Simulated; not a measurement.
# Mo: a trial structure relaxed

Where does Mo go from the start given, iodine type (Cmce, No. 64)?

Method: DFT PBE, scalar-relativistic, plane waves, PAW.

### 1 The system as given

Symmetry: Cmce, No. 64, orthorhombic system. Conventional cell: a = 5.310 Å, b = 3.509 Å, c = 7.158 Å, α = 90.00°, β = 90.00°, γ = 90.00°. Mo (site symmetry m) has 1 Mo at 1.98 Å as nearest neighbours.

As a file:

```
CELL_PARAMETERS angstrom
2.65489 -1.75468 0.00000
2.65489 1.75468 0.00000
0.00000 0.00000 7.15778
ATOMIC_POSITIONS crystal
Mo 0.85000 0.15000 0.11700
Mo 0.65000 0.35000 0.61700
Mo 0.15000 0.85000 0.88300
Mo 0.35000 0.65000 0.38300
```

### 2 Probe: one point at the start

input.yaml

```yaml
crystal:
  lattice:
    - [2.6548938882, -1.7546817635, 0.0]
    - [2.6548938882, 1.7546817635, 0.0]
    - [0.0, 0.0, 7.1577842114]
  atoms:
    - { symbol: Mo, position: [0.85, 0.15, 0.117] }
    - { symbol: Mo, position: [0.65, 0.35, 0.617] }
    - { symbol: Mo, position: [0.15, 0.85, 0.883] }
    - { symbol: Mo, position: [0.35, 0.65, 0.383] }
basis:
  ecutwfc: 420
kpoints:
  mp_grid: { grid: [6, 6, 4] }
hamiltonian:
  xc: pbe
scf:
  occupations: { method: gaussian, width: 0.1 }
  lower_state_search: "off"
output:
  forces: true
  stress: true
  eigenvalues: true
```

Log, cut to the lines that bear on the results:

```text
[...]
SCF converged after 6 iterations
Free energy (F): -19818.320182 eV
[...]
E sigma→0 (E₀):  -19818.307013 eV
Entropy (-TS):   -0.026338 eV (-6.584 meV/atom)
Fermi energy:    19.608505 eV
[...]
--- Forces (eV/Å), atoms counted from 1 ---
  atom   1  Mo    -0.00000000     4.50942984     4.90118280
  atom   2  Mo    -0.00000000    -4.50942984     4.90118280
  atom   3  Mo     0.00000000    -4.50942984    -4.90118280
  atom   4  Mo     0.00000000     4.50942984    -4.90118280
[...]
--- Stress (GPa, compression-positive) ---
      -19.207930       0.000000      -0.000000
        0.000000      32.818179       0.000000
       -0.000000       0.000000      64.612497
  P = ⅓ Tr σ = 26.0742 GPa (260.742 kbar)
--- Band table (eV; the first three rows and the last of 39) ---
[...]
```

It took 2.5 s on 1 thread of an x86-64 CPU, shared host; peak memory 0.41 GiB.

Read-out: pressure 26.1 GPa, largest force 6.66 eV/Å, gap on this mesh none (metal). With stress or forces this large, a rough relaxation on a coarse mesh goes ahead of the careful one.

### 3 A loose first relaxation

input.yaml: that of step 2 with these lines changed.

```diff
@@ -23 +23,6 @@
   eigenvalues: true
+relax:
+  adjacent_minimum: "off"
+  f_tol: 0.04
+  max_steps: 70
+  cell: { stress_tol: 0.4 }
```

Log:

```text
Warning: RAYON_NUM_THREADS=1 ignored (pool sized by the plan → 1); use --threads N
Engine: dft, x86_64-unknown-linux-gnu
Pseudopotentials: kind: paw
Pseudopotential: Mo, paw, valence charge 14, recommended cutoff 420 eV (normal), Mo.paw
Functional definition: PBE
  parameter kappa = 0.804
  parameter beta = 0.06672455060314922
  exchange = pbe_x(kappa = kappa, mu = beta*pi^2/3)
  correlation = pbe_c(beta = beta)
Crystal: 4 atoms, lattice volume = 66.689 Å³
Basis set: ecut = 420 eV, 1307 PW (Γ), exchange–correlation on 48×48×96 points (8 copies of the dense FFT grid, shifted against one another)
Bands: 34, of which v1, the nominal top of the filled ones, is band 28 counted from 1 (27 counted from 0)
Symmetry: 8 space group operations
Space group: Cmce (ITA 64), of the structure as read, at distance tolerance 4.1e-5 Å
k-points: 39 of 144
Non-local potential: Mo, projectors of the file, l = 0: 3, l = 1: 2, l = 2: 2, l = 3: 1
PAW form: soft (Blöchl's): semilocal exchange-correlation on the pseudo side does not see the compensation charge
PAW one-centre angular grid: Mo, 590 points (default); XC on 64 Gauss nodes
Initial density: superposition of atomic densities (neutral atoms: chi_scale 0, normalization atom), corrected by the library's trained network
Initial wavefunctions: pseudopotential atomic-orbital guess
Functional: x = pbe(κ = 0.804, μ = 0.2195149727645171), c = pbe(β = 0.06672455060314922)
SCF iter   1: F=—  HF=-19818.333925 eV  |F-HF|=—  |Δ(HF+E_count)|=         —  Δρ=1.59e-2  dr2=8.33e-2  ethr=1.77e-3  ⟨swp⟩=4.9  Hψ=4821  notcnv=0
preconditioner: auto → Kerker (q_TF=auto, 2.650 Å⁻¹)  [metal: Δε(μ)=0.018 eV  Ē_g=4.612 eV  σ=0.100 eV  W_gap=0.10  n_scr=24 (ndim 8)  ℏωp=22.3 eV  f_vac=0.000  D(μ)=5.28/eV (n_scr^D=56)]
SCF iter   2: F=—  HF=-19818.324054 eV  |F-HF|=—  |Δ(HF+E_count)|=   9.87e-3  Δρ=8.69e-3  dr2=2.65e-2  ethr=1.49e-4  ⟨swp⟩=1.0  Hψ=1638  notcnv=0
SCF iter   3: F=—  HF=-19818.320210 eV  |F-HF|=—  |Δ(HF+E_count)|=   3.84e-3  Δρ=8.47e-4  dr2=3.08e-4  ethr=4.73e-5  ⟨swp⟩=2.1  Hψ=1805  notcnv=0
SCF iter   4: F=—  HF=-19818.320216 eV  |F-HF|=—  |Δ(HF+E_count)|=   6.29e-6  Δρ=1.76e-4  dr2=2.05e-5  ethr=5.51e-7  ⟨swp⟩=2.5  Hψ=2334  notcnv=0
SCF iter   5: F=—  HF=-19818.320182 eV  |F-HF|=—  |Δ(HF+E_count)|=   3.37e-5  Δρ=4.37e-5  dr2=1.17e-6  ethr=3.67e-8  ⟨swp⟩=2.1  Hψ=1727  notcnv=0
SCF iter   6: F=-19818.320182 eV  HF=-19818.320182 eV  |F-HF|=7.97e-10  |Δ(HF+E_count)|=   1.03e-7  Δρ=7.17e-6  dr2=2.47e-8  ethr=1.79e-10  ⟨swp⟩=7.3  Hψ=5284  notcnv=0
SCF 1 converged in 6 iterations: F = -19818.320182 eV  dr2 = 2.47e-8
relax step   1: F+E_penalty+E_count = -19818.32018197 eV  Δ(F+E_penalty+E_count) = +0.000e0 eV  max|allowed force component| = 4.901e0 eV/Å  Δτ_max = 0.0000 Å  P = +26.074 GPa  Ω = 66.689 Å³  (6 SCF iters, dr2 threshold 1.00e-7 eV, accepted)
Crystal: 4 atoms, lattice volume = 69.184 Å³
Basis set: ecut = 420 eV, 1339 PW (Γ), exchange–correlation on 48×48×96 points (8 copies of the dense FFT grid, shifted against one another)
Initial density: handed on by an earlier stage of this run
Initial wavefunctions: those handed on with the density
iter 1 solved again at ethr=9.29e-4 eV; its pass at ethr=3.10e-3 eV (dr2=5.21e-1 eV) is discarded
SCF iter   1: F=—  HF=-19821.368498 eV  |F-HF|=—  |Δ(HF+E_count)|=         —  Δρ=2.68e-2  dr2=5.20e-1  ethr=9.29e-4  ⟨swp⟩=1.0  Hψ=7781  notcnv=0
preconditioner: auto → Kerker (q_TF=auto, 2.634 Å⁻¹)  [metal: Δε(μ)=0.027 eV  Ē_g=4.094 eV  σ=0.100 eV  W_gap=0.15  n_scr=24 (ndim 8)  ℏωp=21.9 eV  f_vac=0.000  D(μ)=4.53/eV (n_scr^D=46)]
SCF iter   2: F=—  HF=-19821.280175 eV  |F-HF|=—  |Δ(HF+E_count)|=   8.83e-2  Δρ=1.50e-2  dr2=1.60e-1  ethr=9.29e-4  ⟨swp⟩=2.0  Hψ=1546  notcnv=0
SCF iter   3: F=—  HF=-19821.240592 eV  |F-HF|=—  |Δ(HF+E_count)|=   3.96e-2  Δρ=1.85e-3  dr2=1.47e-3  ethr=2.85e-4  ⟨swp⟩=2.0  Hψ=2011  notcnv=0
SCF iter   4: F=—  HF=-19821.240748 eV  |F-HF|=—  |Δ(HF+E_count)|=   1.56e-4  Δρ=3.09e-4  dr2=3.82e-5  ethr=2.62e-6  ⟨swp⟩=2.7  Hψ=2388  notcnv=0
SCF iter   5: F=—  HF=-19821.240740 eV  |F-HF|=—  |Δ(HF+E_count)|=   8.40e-6  Δρ=4.31e-5  dr2=8.47e-7  ethr=6.81e-8  ⟨swp⟩=2.1  Hψ=2153  notcnv=0
SCF iter   6: F=-19821.240740 eV  HF=-19821.240740 eV  |F-HF|=5.44e-9  |Δ(HF+E_count)|=   1.21e-7  Δρ=7.87e-6  dr2=3.40e-8  ethr=7.14e-10  ⟨swp⟩=5.3  Hψ=5024  notcnv=0
SCF 2 converged in 6 iterations: F = -19821.240740 eV  dr2 = 3.40e-8
relax step   2: F+E_penalty+E_count = -19821.24074004 eV  Δ(F+E_penalty+E_count) = -2.921e0 eV  max|allowed force component| = 1.709e0 eV/Å  Δτ_max = 0.1180 Å  P = -4.252 GPa  Ω = 69.184 Å³  energy of the carried Pulay correction = -7.495e-4 eV  (6 SCF iters, dr2 threshold 4.00e-7 eV, accepted)
Crystal: 4 atoms, lattice volume = 65.693 Å³
Basis set: ecut = 420 eV, 1243 PW (Γ), exchange–correlation on 48×48×96 points (8 copies of the dense FFT grid, shifted against one another)
iter 1 solved again at ethr=1.98e-4 eV; its pass at ethr=3.10e-3 eV (dr2=1.11e-1 eV) is discarded
SCF iter   1: F=—  HF=-19822.229721 eV  |F-HF|=—  |Δ(HF+E_count)|=         —  Δρ=1.61e-2  dr2=1.11e-1  ethr=1.98e-4  ⟨swp⟩=1.0  Hψ=7574  notcnv=0
preconditioner: auto → Kerker (q_TF=auto, 2.657 Å⁻¹)  [metal: Δε(μ)=0.000 eV  Ē_g=4.160 eV  σ=0.100 eV  W_gap=0.00  n_scr=20 (ndim 8)  ℏωp=22.4 eV  f_vac=0.000  D(μ)=4.12/eV (n_scr^D=46)]
SCF iter   2: F=—  HF=-19822.210909 eV  |F-HF|=—  |Δ(HF+E_count)|=   1.88e-2  Δρ=9.36e-3  dr2=3.71e-2  ethr=1.98e-4  ⟨swp⟩=1.0  Hψ=1326  notcnv=0
SCF iter   3: F=—  HF=-19822.203081 eV  |F-HF|=—  |Δ(HF+E_count)|=   7.83e-3  Δρ=1.01e-3  dr2=3.30e-4  ethr=6.63e-5  ⟨swp⟩=2.0  Hψ=1782  notcnv=0
SCF iter   4: F=—  HF=-19822.203099 eV  |F-HF|=—  |Δ(HF+E_count)|=   1.80e-5  Δρ=1.44e-4  dr2=5.13e-6  ethr=5.88e-7  ⟨swp⟩=2.4  Hψ=2414  notcnv=0
iter 5 did not close the SCF: its close was put off for the readings that it lacked (scf_convergence_deferred on its scf_iter line)
SCF iter   5: F=-19822.203102 eV  HF=-19822.203102 eV  |F-HF|=1.91e-8  |Δ(HF+E_count)|=   2.80e-6  Δρ=1.81e-5  dr2=1.15e-7  ethr=9.16e-9  ⟨swp⟩=2.5  Hψ=2281  notcnv=0
SCF iter   6: F=-19822.203102 eV  HF=-19822.203102 eV  |F-HF|=1.46e-10  |Δ(HF+E_count)|=   3.02e-8  Δρ=3.39e-6  dr2=5.11e-9  ethr=2.06e-10  ⟨swp⟩=2.3  Hψ=4116  notcnv=0
SCF 3 converged in 6 iterations: F = -19822.203102 eV  dr2 = 5.11e-9
relax step   3: F+E_penalty+E_count = -19822.20310179 eV  Δ(F+E_penalty+E_count) = -9.624e-1 eV  max|allowed force component| = 1.345e0 eV/Å  Δτ_max = 0.0673 Å  P = +0.494 GPa  Ω = 65.693 Å³  energy of the carried Pulay correction = +3.072e-4 eV  (6 SCF iters, dr2 threshold 4.00e-7 eV, accepted)
[... from here on, the SCF cycles and remarks between the steps are left out ...]
relax step   4: F+E_penalty+E_count = -19822.96686628 eV  Δ(F+E_penalty+E_count) = -7.638e-1 eV  max|allowed force component| = 4.492e-1 eV/Å  Δτ_max = 0.1154 Å  P = +7.705 GPa  Ω = 62.553 Å³  energy of the carried Pulay correction = +1.306e-3 eV  (6 SCF iters, dr2 threshold 4.00e-7 eV, accepted)
relax step   5: F+E_penalty+E_count = -19823.53742956 eV  Δ(F+E_penalty+E_count) = -5.706e-1 eV  max|allowed force component| = 3.865e-1 eV/Å  Δτ_max = 0.0346 Å  P = +6.024 GPa  Ω = 62.417 Å³  energy of the carried Pulay correction = +1.351e-3 eV  (6 SCF iters, dr2 threshold 4.00e-7 eV, accepted)
relax step   6: F+E_penalty+E_count = -19823.98747130 eV  Δ(F+E_penalty+E_count) = -4.500e-1 eV  max|allowed force component| = 2.128e-1 eV/Å  Δτ_max = 0.0283 Å  P = +6.980 GPa  Ω = 61.709 Å³  energy of the carried Pulay correction = +1.583e-3 eV  (6 SCF iters, dr2 threshold 4.00e-7 eV, accepted)
relax step   7: F+E_penalty+E_count = -19824.12625850 eV  Δ(F+E_penalty+E_count) = -1.388e-1 eV  max|allowed force component| = 1.034e-1 eV/Å  Δτ_max = 0.0042 Å  P = +2.359 GPa  Ω = 62.361 Å³  energy of the carried Pulay correction = +1.369e-3 eV  (6 SCF iters, dr2 threshold 4.00e-7 eV, accepted)
relax step   8: F+E_penalty+E_count = -19824.15107864 eV  Δ(F+E_penalty+E_count) = -2.482e-2 eV  max|allowed force component| = 8.430e-4 eV/Å  Δτ_max = 0.0101 Å  P = +0.183 GPa  Ω = 62.773 Å³  energy of the carried Pulay correction = +1.235e-3 eV  (6 SCF iters, dr2 threshold 4.00e-7 eV, accepted)
relax step   9: F+E_penalty+E_count = -19824.15172769 eV  Δ(F+E_penalty+E_count) = -6.490e-4 eV  max|allowed force component| = 1.519e-3 eV/Å  Δτ_max = 0.0003 Å  P = +0.061 GPa  Ω = 62.810 Å³  energy of the carried Pulay correction = +1.223e-3 eV  (6 SCF iters, dr2 threshold 4.00e-7 eV, accepted)
relax step  10: F+E_penalty+E_count = -19824.20836259 eV  Δ(F+E_penalty+E_count) = -5.663e-2 eV  max|allowed force component| = 1.512e-3 eV/Å  Δτ_max = 0.0000 Å  P = +1.428 GPa  Ω = 62.810 Å³  stress off target by 3.88e0 GPa  SCF on the basis re-selected at this cell (its energy is not comparable with the rows above)  (6 SCF iters)
relax step  11: F+E_penalty+E_count = -19824.21541061 eV  Δ(F+E_penalty+E_count) = -7.048e-3 eV  max|allowed force component| = 1.654e-4 eV/Å  Δτ_max = 0.0004 Å  P = -1.711 GPa  Ω = 63.568 Å³  energy of the carried Pulay correction = -2.269e-4 eV  (6 SCF iters, dr2 threshold 4.00e-7 eV, accepted)
relax step  12: F+E_penalty+E_count = -19824.21801330 eV  Δ(F+E_penalty+E_count) = -2.603e-3 eV  max|allowed force component| = 9.607e-4 eV/Å  Δτ_max = 0.0003 Å  P = +0.035 GPa  Ω = 63.144 Å³  energy of the carried Pulay correction = -1.012e-4 eV  (6 SCF iters, dr2 threshold 4.00e-7 eV, accepted)
Basis set: ecut = 420 eV, 1253 PW (Γ), exchange–correlation on 40×40×128 points (8 copies of the dense FFT grid, shifted against one another)
iter 1 solved again at ethr=8.56e-9 eV; its pass at ethr=3.10e-3 eV (dr2=4.79e-6 eV) is discarded
SCF iter   1: F=—  HF=-19824.218097 eV  |F-HF|=—  |Δ(HF+E_count)|=         —  Δρ=3.03e-5  dr2=8.24e-8  ethr=8.56e-9  ⟨swp⟩=3.6  Hψ=8714  notcnv=0
preconditioner: auto → Resta (q_TF=auto, 2.674 Å⁻¹)  ε∞=28.7  [insulator: Δε(μ)=0.116 eV  Ē_g=4.347 eV  σ=0.100 eV  W_gap=0.51  n_scr=18 (ndim 8)  ℏωp=22.9 eV  f_vac=0.000  D(μ)=1.77/eV (n_scr^D=6)  ε∞_Penn≈28.7]
SCF iter   2: F=—  HF=-19824.218109 eV  |F-HF|=—  |Δ(HF+E_count)|=   1.20e-5  Δρ=1.56e-5  dr2=2.02e-8  ethr=1.47e-10  ⟨swp⟩=2.5  Hψ=2282  notcnv=0
iter 3 did not close the SCF: its close was put off for the readings that it lacked (scf_convergence_deferred on its scf_iter line)
SCF iter   3: F=-19824.218109 eV  HF=-19824.218109 eV  |F-HF|=1.16e-10  |Δ(HF+E_count)|=   1.66e-8  Δρ=1.06e-6  dr2=1.48e-10  ethr=3.61e-11  ⟨swp⟩=2.4  Hψ=2346  notcnv=0
iter 4 did not close the SCF: its close was put off for the readings that it lacked (scf_convergence_deferred on its scf_iter line)
SCF iter   4: F=-19824.218109 eV  HF=-19824.218109 eV  |F-HF|=0.00e0  |Δ(HF+E_count)|=  1.42e-10  Δρ=1.39e-7  dr2=3.88e-12  ethr=1.00e-12  ⟨swp⟩=1.0  Hψ=1350  notcnv=0
iter 5 did not close the SCF: its close was put off for the readings that it lacked (scf_convergence_deferred on its scf_iter line)
SCF iter   5: F=-19824.218109 eV  HF=-19824.218109 eV  |F-HF|=1.09e-11  |Δ(HF+E_count)|=  7.28e-12  Δρ=2.29e-8  dr2=1.45e-13  ethr=1.00e-12  ⟨swp⟩=1.0  Hψ=1326  notcnv=0
iter 6 did not close the SCF: its close was put off for the readings that it lacked (scf_convergence_deferred on its scf_iter line)
SCF iter   6: F=-19824.218109 eV  HF=-19824.218109 eV  |F-HF|=3.64e-12  |Δ(HF+E_count)|=  7.28e-12  Δρ=3.01e-9  dr2=2.20e-15  ethr=1.00e-12  ⟨swp⟩=1.0  Hψ=1326  notcnv=0
SCF iter   7: F=-19824.218109 eV  HF=-19824.218109 eV  |F-HF|=0.00e0  |Δ(HF+E_count)|=    0.00e0  Δρ=8.63e-10  dr2=3.12e-16  ethr=1.00e-12  ⟨swp⟩=1.0  Hψ=2808  notcnv=0
SCF 13 converged in 7 iterations: F = -19824.218109 eV  dr2 = 3.12e-16
relax step  13: F+E_penalty+E_count = -19824.21810926 eV  Δ(F+E_penalty+E_count) = -9.597e-5 eV  max|allowed force component| = 9.607e-4 eV/Å  Δτ_max = 0.0000 Å  P = +0.033 GPa  Ω = 63.144 Å³  stress off target by 1.18e-1 GPa  SCF on the basis re-selected at this cell (its energy is not comparable with the rows above)  (7 SCF iters)
basis re-selected at this cell: Δ(F+E_penalty+E_count) = -9.597e-5 eV, ΔP = -0.001 GPa vs the last step (what re-selecting the basis moved, of the pressure what is left beyond the Pulay correction that the steps carried, after the strain that the cell walked since its last selection, with what the two solves' SCF thresholds leave and, on support functions, any second-order correction that the steps lacked; it is no measure of the basis error at this ecutwfc). The dense FFT grid was sized anew with the basis: this SCF ran on 20×20×64 points, the steps before it on 20×20×60, so part of this shift can come from that change (see relax.cell in the input reference). This SCF's stress stands 1.18e-1 GPa from its target on what of the cell is left free (relax.cell.stress_tol is 4.00e-1 GPa) and its largest allowed force component is 9.61e-4 eV/Å (relax.f_tol is 4.00e-2 eV/Å): within both
SCF converged after 7 iterations
Free energy (F): -19824.218109 eV
Harris-Foulkes:  -19824.218109 eV  (|F-HF|=0.00e0)
Internal energy: -19824.209248 eV  (E = F + TS)
E sigma→0 (E₀):  -19824.213679 eV
Entropy (-TS):   -0.008861 eV (-2.215 meV/atom)
Fermi energy:    20.859347 eV
--- Per-component energies (eV) ---
  E_band       = -233.332490
  E_kinetic    = 1761.987346
  E_local      = -3162.254748  (includes V_loc(G=0)·N_el)
  E_nonlocal   = 569.775313
  E_hartree    = 1044.152924
  E_xc         = -733.956840
  E_vxc        = -916.034863  (∫ρ·V_xc dr)
  E_paw        = -12804.562411  (= ΣΔE_a)
  E_vpaw       = -575.111554  (= ΣTr[D̂ρ^β])
  E_aug_tail   = 0.000167  (compensation charges beyond the density's cutoff)
  E_ewald      = -6499.351001
  E_smearing   = -0.008861  (= −TS)
  E_closure    = 0.000000  (closes the sum)
  Σ components = -19824.218109   (vs F -19824.218109, Δ=0.00e0)
--- Forces (eV/Å), atoms counted from 1 ---
  atom   1  Mo    -0.00000000    -0.00096070     0.00005189
  atom   2  Mo     0.00000000     0.00096070     0.00005189
  atom   3  Mo     0.00000000     0.00096070    -0.00005189
  atom   4  Mo    -0.00000000    -0.00096070    -0.00005189
  max |Σ_I F_I| component: 1.08e-19 eV/Å
--- Stress (GPa, compression-positive) ---
       -0.073090       0.000000       0.000000
        0.000000       0.118120      -0.000000
        0.000000      -0.000000       0.055402
  P = ⅓ Tr σ = 0.0335 GPa (0.335 kbar)
--- Band table (eV; the first three rows and the last of 39) ---
  k-point 0: bands = ["-40.4397", "-40.3204", "-40.3204", "-40.1985", "-15.0672", "-14.4306", "-14.4306", "-14.1183", "-13.9200", "-13.9200", "-13.7507", "-13.7145", "-13.7086", "-13.7008", "-13.7008", "-13.6934", "13.6696", "15.6026", "15.6026", "15.6123", "17.4867", "18.3423", "18.3424", "19.2226", "19.2227", "19.4004", "19.4764", "19.6358", "21.9449", "21.9449", "22.0634", "22.0634", "22.3005", "22.4842"]
  k-point 1: bands = ["-40.4307", "-40.3663", "-40.2741", "-40.2079", "-15.0201", "-14.6789", "-14.1761", "-14.1035", "-13.9967", "-13.8423", "-13.8042", "-13.7304", "-13.7079", "-13.7037", "-13.6980", "-13.6940", "13.8376", "14.9801", "15.6710", "15.8696", "17.5467", "17.9962", "18.7172", "19.2011", "19.3098", "19.4497", "19.7596", "19.7910", "20.9823", "21.7625", "21.9940", "22.2699", "22.3639", "22.5196"]
  k-point 2: bands = ["-40.4050", "-40.4050", "-40.2345", "-40.2345", "-14.8847", "-14.8847", "-14.0610", "-14.0610", "-13.9549", "-13.9549", "-13.7755", "-13.7755", "-13.7063", "-13.7063", "-13.6955", "-13.6955", "14.3109", "14.3109", "15.8067", "15.8067", "17.7217", "17.7217", "19.0624", "19.0624", "19.3517", "19.3517", "20.2485", "20.2485", "20.7498", "20.7498", "22.1253", "22.1253", "22.5004", "22.5004"]
  k-point 38: bands = ["-40.1491", "-40.1491", "-40.0311", "-40.0311", "-15.0328", "-15.0328", "-14.7474", "-14.7474", "-14.5796", "-14.5796", "-14.5105", "-14.5105", "-14.2447", "-14.2447", "-13.8877", "-13.8877", "15.8783", "15.8783", "16.0312", "16.0312", "16.0522", "16.0522", "18.2212", "18.2212", "19.9057", "19.9057", "21.5344", "21.5344", "22.7563", "22.7563", "23.1336", "23.1336", "25.0058", "25.0058"]
--- Relaxed structure (11 steps of the walk, 11 accepted, 2 SCFs on fresh bases) ---
  F+E_penalty+E_count = -19824.21810926 eV   max|allowed force component| = 9.607e-4 eV/Å   (the final SCF, on the basis selected at the relaxed cell)
  cell:  # Å, volume = 63.1438 Å³
    - [2.2196566206492205, -1.5772973615755148, -1.4136872003455955e-17]
    - [2.2196566206492205, 1.5772973615755148, -1.4136872003455943e-17]
    - [-3.811402017785535e-17, 2.175609861035202e-32, 9.017816228514533]
  atoms:
    - { symbol: Mo, position: [0.7499283248969416, 0.2500716751030584, 0.12499977008413996] }
    - { symbol: Mo, position: [0.7500716751030583, 0.24992832489694167, 0.6249997700841398] }
    - { symbol: Mo, position: [0.2500716751030584, 0.7499283248969416, 0.87500022991586] }
    - { symbol: Mo, position: [0.24992832489694167, 0.7500716751030583, 0.3750002299158601] }
```

Wall time 44 s (1 thread of an x86-64 CPU, shared host); peak memory 0.43 GiB.

Step by step:

```
step  E - E(step 1) (eV/cell)  largest force component (eV/Å)  pressure (GPa)  volume (Å³)
   1                   0.0000                          4.9012           26.07        66.69
   2                  -2.9206                          1.7093           -4.25        69.18
   3                  -3.8829                          1.3455            0.49        65.69
   4                  -4.6467                          0.4492            7.70        62.55
   5                  -5.2172                          0.3865            6.02        62.42
   6                  -5.6673                          0.2128            6.98        61.71
   7                  -5.8061                          0.1034            2.36        62.36
   8                  -5.8309                          0.0008            0.18        62.77
   9                  -5.8315                          0.0015            0.06        62.81
  10                  -5.8882                          0.0015            1.43        62.81
  11                  -5.8952                          0.0002           -1.71        63.57
  12                  -5.8978                          0.0010            0.03        63.14
  13                  -5.8979                          0.0010            0.03        63.14
```

Step 1 is the start. Steps 10, 13 each repeat the geometry before them on a plane-wave basis chosen anew, so the energy can jump there without any move.

Lengths and angles in the start's conventional setting:

|  | before | after | change |
| --- | --- | --- | --- |
| a (Å) | 5.310 | 4.439 | -16.4 % |
| b (Å) | 3.509 | 3.155 | -10.1 % |
| c (Å) | 7.158 | 9.018 | +26.0 % |
| volume (Å³/atom) | 16.67 | 15.79 | -5.3 % |
| shortest distance (Å) | 1.978 | 2.723 | +37.6 % |
| space group (0.01 Å) | Cmce | Fmmm | changed |

(Part 1 of 2 ends here.)
